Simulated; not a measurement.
Debugging an atomisation energy of CH8OSiSn, SMILES [OH][SnH2][CH2][SiH3] (the DFT code, driven from Python).

`tae.py`:
```python
# -*- coding: utf-8 -*-
"""Energy to split CH8OSiSn into its atoms."""

from collections import Counter

import dft as az


def energy_of(molecule, charge=0, unpaired=0):
    calc = (
        molecule.calculation()
        .basis(gaussian="def2-TZVP")  # atom-centred Gaussian functions
        .functional("pbe")
        .basis(500)  # a bare number is in eV
    )
    if charge:
        calc = calc.charge(charge)
    if unpaired:
        calc = calc.spin("collinear", total=unpaired)
    return calc.run(threads=1, pin="off").report["free_energy_ev"]

GEOMETRY = """
O    -2.09350    1.17670   -0.56670
Sn   -0.54470    1.36710    0.57770
C     0.26520   -0.57600    0.87380
Si    0.89810   -1.28290   -0.75710
H    -1.78460    0.92770   -1.47480
H    -0.99610    2.07470    2.12070
H     0.67510    2.39370   -0.19580
H    -0.42310   -1.22110    1.34680
H     1.18390   -0.48090    1.59780
H     1.81990   -0.40590   -1.35370
H    -0.35790   -1.41380   -1.61230
H     1.43470   -2.61450   -0.52250
"""

system = az.Crystal.molecule()
for line in GEOMETRY.strip().splitlines():
    symbol, *xyz = line.split()
    system = system.atom(symbol, [float(v) for v in xyz])

# unpaired electrons of the ground-state atoms
unpaired = {"O": 2, "Sn": 2, "C": 2, "Si": 2, "H": 1}
counts = Counter(site.symbol for site in system.cartesian_sites)
atom_energy = {s: energy_of(az.Crystal.molecule().atom(s, (0, 0, 0)), 0, unpaired[s]) for s in counts}
whole = energy_of(system, 0, 0)
for s, e in atom_energy.items():
    print(f"{s:2s} x{counts[s]}  {e:14.5f} eV")
print(f"CH8OSiSn: {whole:.5f} eV")
split = sum(counts[s] * e for s, e in atom_energy.items()) - whole
print(f"atomisation energy (no zero-point term): {split:.3f} eV, {split / sum(counts.values()):.3f} eV an atom")
```

Running `python tae.py` prints:
```text
Traceback (most recent call last):
  File "tae.py", line 45, in <module>
    atom_energy = {s: energy_of(az.Crystal.molecule().atom(s, (0, 0, 0)), 0, unpaired[s]) for s in counts}
                      ~~~~~~~~~^^^^^^^^^^^^^^^^^^^^^^^^^^^^^^^^^^^^^^^^^^^^^^^^^^^^^^^^^^
  File "tae.py", line 20, in energy_of
    return calc.run(threads=1, pin="off").report["free_energy_ev"]
           ~~~~~~~~^^^^^^^^^^^^^^^^^^^^^^
  ...
dft.RefusalError: invalid value for `basis.gaussian`: such a run doesn't read basis.ecutwfc; remove what it names
```
(Library frames cut from the traceback.)

Why does it end like this?

The fault: a plane-wave cutoff beside a Gaussian basis. The correction:

```diff
--- before
+++ after
@@ -13,3 +13,2 @@
         .functional("pbe")
-        .basis(500)  # a bare number is in eV
     )
```

The mended script runs so:

Output of `python tae.py`:
```text
O  x1     -2041.11715 eV
Sn x1     -5830.02180 eV
C  x1     -1028.48074 eV
Si x1     -7870.15470 eV
H  x8       -13.59523 eV
CH8OSiSn: -16916.56224 eV
atomisation energy (no zero-point term): 38.026 eV, 3.169 eV an atom
```

Caveats:
- Total energies depend on the basis set; only differences at equal settings carry meaning.
- The geometry is a force-field or estimated start, not a minimum of this method, and the basis set is short of its limit. All parts are taken at fixed geometry, without zero-point energy.
- def2 sets replace the cores of elements past krypton by effective core potentials.
- The spin-orbit lowering of heavy atoms is left out.
- Finished in 9.4 s on 1 thread of Arm Neoverse V2, with other jobs on the host, peak memory 0.3 GiB.
